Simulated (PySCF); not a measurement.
# Ways to converge the SCF of GeO

The same problem is solved with other solver options, one edit a run.

Method: each script names its method and basis; program: PySCF 2.14.0.

1 further run of the same task is left out (it didn't finish).

## 1. The starting structure

GeO: 2 atoms, charge 0, spin multiplicity 1.

Bond lengths: Ge1–O2 1.672 Å.

## 2. The base run

input.py reads:

```python
from pyscf import gto, scf

mol = gto.M(
    atom='Ge 0 0 0; O 0 0 1.672',
    basis='jorge-dzp',
    charge=0,
    spin=0,
    symmetry=True,
    verbose=4,
)
mf = scf.UHF(mol)
mf.kernel()
mf.dip_moment()
print('orbital energies (hartree):', [e[max(0, n-3):n+3].round(4) for e, n in zip(mf.mo_energy, mol.nelec)])
```

Run with:

```console
OMP_NUM_THREADS=1 python input.py
```

Its log is not repeated here.

It gives: E(SCF) = -2150.148708 Eh, 11 cycles, μ = 4.56 D.

The bond length is a typed value, not an optimised one.

## 3. Damping 0.5

Run 1 changes damping: none → 0.5.

Changes to input.py since step 2:

```diff
@@ -11,2 +11,4 @@
 mf = scf.UHF(mol)
+mf.damp = 0.5
+mf.diis_start_cycle = 8
 mf.kernel()
```

Run with:

```console
OMP_NUM_THREADS=1 python input.py
```

Output:

```text
[lines on the frontier levels of each cycle are left out]
PySCF version 2.14.0

[INPUT] verbose = 4
[INPUT] num. atoms = 2
[INPUT] num. electrons = 40
[INPUT] charge = 0
[INPUT] spin (= nelec alpha-beta = 2S) = 0
[INPUT] symmetry True subgroup None
[INPUT] Mole.unit = angstrom
[INPUT] Symbol           X                Y                Z      unit          X                Y                Z       unit  Magmom
[INPUT]  1 Ge     0.000000000000   0.000000000000   0.000000000000 AA    0.000000000000   0.000000000000   0.000000000000 Bohr   0.0
[INPUT]  2 O      0.000000000000   0.000000000000   1.672000000000 AA    0.000000000000   0.000000000000   3.159622080273 Bohr   0.0

nuclear repulsion = 81.022348083445
point group symmetry = Coov
symmetry origin: [0.         0.         0.63192442]
symmetry axis x: [1. 0. 0.]
symmetry axis y: [0. 1. 0.]
symmetry axis z: [0. 0. 1.]
num. orbitals of irrep A1 = 24
num. orbitals of irrep E1x = 12
num. orbitals of irrep E1y = 12
num. orbitals of irrep E2x = 4
num. orbitals of irrep E2y = 4
num. orbitals of irrep E3x = 1
num. orbitals of irrep E3y = 1
number of shells = 24
number of NR pGTOs = 112
number of NR cGTOs = 58
basis = jorge-dzp
ecp = {}

******** <class 'pyscf.scf.uhf_symm.SymAdaptedUHF'> ********
method = SymAdaptedUHF
initial guess = minao
damping factor = 0.5
level_shift factor = 0
DIIS = <class 'pyscf.scf.diis.CDIIS'>
diis_start_cycle = 8
diis_space = 8
diis_damp = 0
SCF conv_tol = 1e-09
SCF conv_tol_grad = None
SCF max_cycles = 50
direct_scf = True
direct_scf_tol = 1e-13
number electrons alpha = 20  beta = 20
Freeze 0 electrons in irreps []
    40 free electrons in irreps A1 E1x E1y E2x E2y E3x E3y
Set gradient conv threshold to 3.16228e-05
init E= -2147.03506581759
cycle= 1 E= -2149.92998147444  delta_E= -2.89  |g|= 0.86  |ddm|= 1.23
cycle= 2 E= -2150.14110341022  delta_E= -0.211  |g|= 0.256  |ddm|= 0.59
cycle= 3 E= -2150.14687965027  delta_E= -0.00578  |g|= 0.116  |ddm|= 0.081
cycle= 4 E= -2150.14807723097  delta_E= -0.0012  |g|= 0.0581  |ddm|= 0.0407
cycle= 5 E= -2150.14846553494  delta_E= -0.000388  |g|= 0.0296  |ddm|= 0.0232
cycle= 6 E= -2150.1486094777  delta_E= -0.000144  |g|= 0.0157  |ddm|= 0.0146
cycle= 7 E= -2150.14866634933  delta_E= -5.69e-05  |g|= 0.0087  |ddm|= 0.00936
cycle= 8 E= -2150.14870329773  delta_E= -3.69e-05  |g|= 0.00202  |ddm|= 0.0121
cycle= 9 E= -2150.14870729894  delta_E= -4e-06  |g|= 0.000749  |ddm|= 0.00382
cycle= 10 E= -2150.1487080725  delta_E= -7.74e-07  |g|= 0.000173  |ddm|= 0.00191
cycle= 11 E= -2150.1487081379  delta_E= -6.54e-08  |g|= 8.53e-05  |ddm|= 0.00046
cycle= 12 E= -2150.14870814963  delta_E= -1.17e-08  |g|= 5.43e-05  |ddm|= 0.000258
cycle= 13 E= -2150.14870815208  delta_E= -2.46e-09  |g|= 1.11e-05  |ddm|= 9.03e-05
cycle= 14 E= -2150.14870815224  delta_E= -1.62e-10  |g|= 3.9e-06  |ddm|= 3.18e-05
Extra cycle  E= -2150.14870815226  delta_E= -2.09e-11  |g|= 2.84e-06  |ddm|= 7.36e-06
converged SCF energy = -2150.14870815226  <S^2> = 1.3739935e-06  2S+1 = 1.0000027
Dipole moment(X, Y, Z, Debye):  0.00000,  0.00000, -4.56027
orbital energies (hartree): [array([-0.4329, -0.4329, -0.4234,  0.0342,  0.0342,  0.1895]), array([-0.4332, -0.4332, -0.4234,  0.0342,  0.0342,  0.1895])]
```

Run time: 3 s. Hardware: 1 thread of AMD EPYC 7R43, shared host.

Result: E(SCF) = -2150.148708 Eh (no change), 14 cycles, μ = 4.56 D.

The script also starts DIIS later, which adds to the count of cycles.

## 4. Convergence threshold 1e-07 hartree

Run 2 changes convergence threshold: default → 1e-07 hartree.

Changes to input.py since step 2:

```diff
@@ -11,2 +11,3 @@
 mf = scf.UHF(mol)
+mf.conv_tol = 1e-07
 mf.kernel()
```

Run with:

```console
OMP_NUM_THREADS=1 python input.py
```

Output:

```text
[lines on the frontier levels of each cycle are left out]
PySCF version 2.14.0

[INPUT] verbose = 4
[INPUT] num. atoms = 2
[INPUT] num. electrons = 40
[INPUT] charge = 0
[INPUT] spin (= nelec alpha-beta = 2S) = 0
[INPUT] symmetry True subgroup None
[INPUT] Mole.unit = angstrom
[INPUT] Symbol           X                Y                Z      unit          X                Y                Z       unit  Magmom
[INPUT]  1 Ge     0.000000000000   0.000000000000   0.000000000000 AA    0.000000000000   0.000000000000   0.000000000000 Bohr   0.0
[INPUT]  2 O      0.000000000000   0.000000000000   1.672000000000 AA    0.000000000000   0.000000000000   3.159622080273 Bohr   0.0

nuclear repulsion = 81.022348083445
point group symmetry = Coov
symmetry origin: [0.         0.         0.63192442]
symmetry axis x: [1. 0. 0.]
symmetry axis y: [0. 1. 0.]
symmetry axis z: [0. 0. 1.]
num. orbitals of irrep A1 = 24
num. orbitals of irrep E1x = 12
num. orbitals of irrep E1y = 12
num. orbitals of irrep E2x = 4
num. orbitals of irrep E2y = 4
num. orbitals of irrep E3x = 1
num. orbitals of irrep E3y = 1
number of shells = 24
number of NR pGTOs = 112
number of NR cGTOs = 58
basis = jorge-dzp
ecp = {}

******** <class 'pyscf.scf.uhf_symm.SymAdaptedUHF'> ********
method = SymAdaptedUHF
initial guess = minao
damping factor = 0
level_shift factor = 0
DIIS = <class 'pyscf.scf.diis.CDIIS'>
diis_start_cycle = 1
diis_space = 8
diis_damp = 0
SCF conv_tol = 1e-07
SCF conv_tol_grad = None
SCF max_cycles = 50
direct_scf = True
direct_scf_tol = 1e-13
number electrons alpha = 20  beta = 20
Freeze 0 electrons in irreps []
    40 free electrons in irreps A1 E1x E1y E2x E2y E3x E3y
Set gradient conv threshold to 0.000316228
init E= -2147.03506581759
cycle= 1 E= -2149.92998147444  delta_E= -2.89  |g|= 0.86  |ddm|= 1.23
cycle= 2 E= -2149.62229555268  delta_E= 0.308  |g|= 1.11  |ddm|= 1.29
cycle= 3 E= -2150.13759774447  delta_E= -0.515  |g|= 0.155  |ddm|= 0.874
cycle= 4 E= -2150.14844217941  delta_E= -0.0108  |g|= 0.0277  |ddm|= 0.128
cycle= 5 E= -2150.14866359622  delta_E= -0.000221  |g|= 0.00802  |ddm|= 0.026
cycle= 6 E= -2150.14870195648  delta_E= -3.84e-05  |g|= 0.00171  |ddm|= 0.0135
cycle= 7 E= -2150.14870674469  delta_E= -4.79e-06  |g|= 0.000919  |ddm|= 0.00454
cycle= 8 E= -2150.14870799692  delta_E= -1.25e-06  |g|= 0.000265  |ddm|= 0.00245
cycle= 9 E= -2150.14870814374  delta_E= -1.47e-07  |g|= 4.56e-05  |ddm|= 0.000978
cycle= 10 E= -2150.14870814648  delta_E= -2.73e-09  |g|= 8.3e-06  |ddm|= 0.00013
Extra cycle  E= -2150.14870814658  delta_E= -1.01e-10  |g|= 5.46e-06  |ddm|= 1.66e-05
converged SCF energy = -2150.14870814658  <S^2> = 8.2410801e-06  2S+1 = 1.0000165
Dipole moment(X, Y, Z, Debye):  0.00000,  0.00000, -4.56025
orbital energies (hartree): [array([-0.4327, -0.4327, -0.4233,  0.0342,  0.0342,  0.1895]), array([-0.4334, -0.4334, -0.4234,  0.0342,  0.0342,  0.1895])]
```

Run time: 2.9 s. Hardware: 1 thread of AMD EPYC 7R43, shared host.

Result: E(SCF) = -2150.148708 Eh (no change), 10 cycles, μ = 4.56 D.

## 5. Point-group symmetry off

Run 3 changes point-group symmetry: on → off.

Changes to input.py since step 2:

```diff
@@ -7,3 +7,2 @@
     spin=0,
-    symmetry=True,
     verbose=4,
```

Run with:

```console
OMP_NUM_THREADS=1 python input.py
```

Output:

```text
PySCF version 2.14.0

[INPUT] verbose = 4
[INPUT] num. atoms = 2
[INPUT] num. electrons = 40
[INPUT] charge = 0
[INPUT] spin (= nelec alpha-beta = 2S) = 0
[INPUT] symmetry False subgroup None
[INPUT] Mole.unit = angstrom
[INPUT] Symbol           X                Y                Z      unit          X                Y                Z       unit  Magmom
[INPUT]  1 Ge     0.000000000000   0.000000000000   0.000000000000 AA    0.000000000000   0.000000000000   0.000000000000 Bohr   0.0
[INPUT]  2 O      0.000000000000   0.000000000000   1.672000000000 AA    0.000000000000   0.000000000000   3.159622080273 Bohr   0.0

nuclear repulsion = 81.022348083445
number of shells = 24
number of NR pGTOs = 112
number of NR cGTOs = 58
basis = jorge-dzp
ecp = {}

******** <class 'pyscf.scf.uhf.UHF'> ********
method = UHF
initial guess = minao
damping factor = 0
level_shift factor = 0
DIIS = <class 'pyscf.scf.diis.CDIIS'>
diis_start_cycle = 1
diis_space = 8
diis_damp = 0
SCF conv_tol = 1e-09
SCF conv_tol_grad = None
SCF max_cycles = 50
direct_scf = True
direct_scf_tol = 1e-13
number electrons alpha = 20  beta = 20
Set gradient conv threshold to 3.16228e-05
init E= -2147.03506581759
[... the frontier-level lines of each cycle are left out ...]
cycle= 1 E= -2149.92998147444  delta_E= -2.89  |g|= 0.86  |ddm|= 1.23
cycle= 2 E= -2149.62229555268  delta_E= 0.308  |g|= 1.11  |ddm|= 1.29
cycle= 3 E= -2150.13759774447  delta_E= -0.515  |g|= 0.155  |ddm|= 0.874
cycle= 4 E= -2150.14844217941  delta_E= -0.0108  |g|= 0.0277  |ddm|= 0.128
cycle= 5 E= -2150.14866359622  delta_E= -0.000221  |g|= 0.00802  |ddm|= 0.026
cycle= 6 E= -2150.14870195648  delta_E= -3.84e-05  |g|= 0.00171  |ddm|= 0.0135
cycle= 7 E= -2150.14870674469  delta_E= -4.79e-06  |g|= 0.000919  |ddm|= 0.00454
cycle= 8 E= -2150.14870799692  delta_E= -1.25e-06  |g|= 0.000265  |ddm|= 0.00245
cycle= 9 E= -2150.14870814375  delta_E= -1.47e-07  |g|= 4.56e-05  |ddm|= 0.000978
cycle= 10 E= -2150.14870814648  delta_E= -2.73e-09  |g|= 8.3e-06  |ddm|= 0.00013
cycle= 11 E= -2150.14870814659  delta_E= -1.06e-10  |g|= 4.86e-06  |ddm|= 1.87e-05
Extra cycle  E= -2150.14870814665  delta_E= -5.91e-11  |g|= 4.32e-06  |ddm|= 1e-05
converged SCF energy = -2150.14870814665  <S^2> = 8.1846011e-06  2S+1 = 1.0000164
Dipole moment(X, Y, Z, Debye):  0.00000, -0.00000, -4.56024
orbital energies (hartree): [array([-0.4327, -0.4327, -0.4233,  0.0342,  0.0342,  0.1895]), array([-0.4334, -0.4334, -0.4234,  0.0342,  0.0342,  0.1895])]
```

It took 3.1 s on 1 thread of AMD EPYC 7R43, shared host.

Outcome: E(SCF) = -2150.148708 Eh (no change), 11 cycles, μ = 4.56 D.

## 6. Side by side

```tsv
run	E(SCF) (hartree)	from base (eV)	cycles	gap (eV)	SCF dipole (D)
base	-2150.148708	0	11	12.45	4.56
damping 0.5	-2150.148708	0.0000	14	12.45	4.56
convergence threshold 1e-07 hartree	-2150.148708	0.0000	10	12.45	4.56
point-group symmetry off	-2150.148708	0.0000	11	12.45	4.56
```

Wall time on 1 thread of AMD EPYC 7R43, shared host, start-up included: base 2.6 s; damping 0.5 3 s; convergence threshold 1e-07 hartree 2.9 s; point-group symmetry off 3.1 s.

Distance from each run's final energy (log10 hartree) by cycle:

```tsv
run	cycle 1	cycle 2	cycle 3	cycle 5	cycle 8	cycle 12
base	-0.7	-0.3	-2.0	-4.4	-6.8	done
damping 0.5	-0.7	-2.1	-2.7	-3.6	-5.3	-8.6
convergence threshold 1e-07 hartree	-0.7	-0.3	-2.0	-4.4	-6.8	done
point-group symmetry off	-0.7	-0.3	-2.0	-4.4	-6.8	done
```

**Reading.** No change of the SCF energy comes from damping 0.5 or convergence threshold 1e-07 hartree or point-group symmetry off. The base needs 11 cycles and the run with damping 0.5 needs 14.
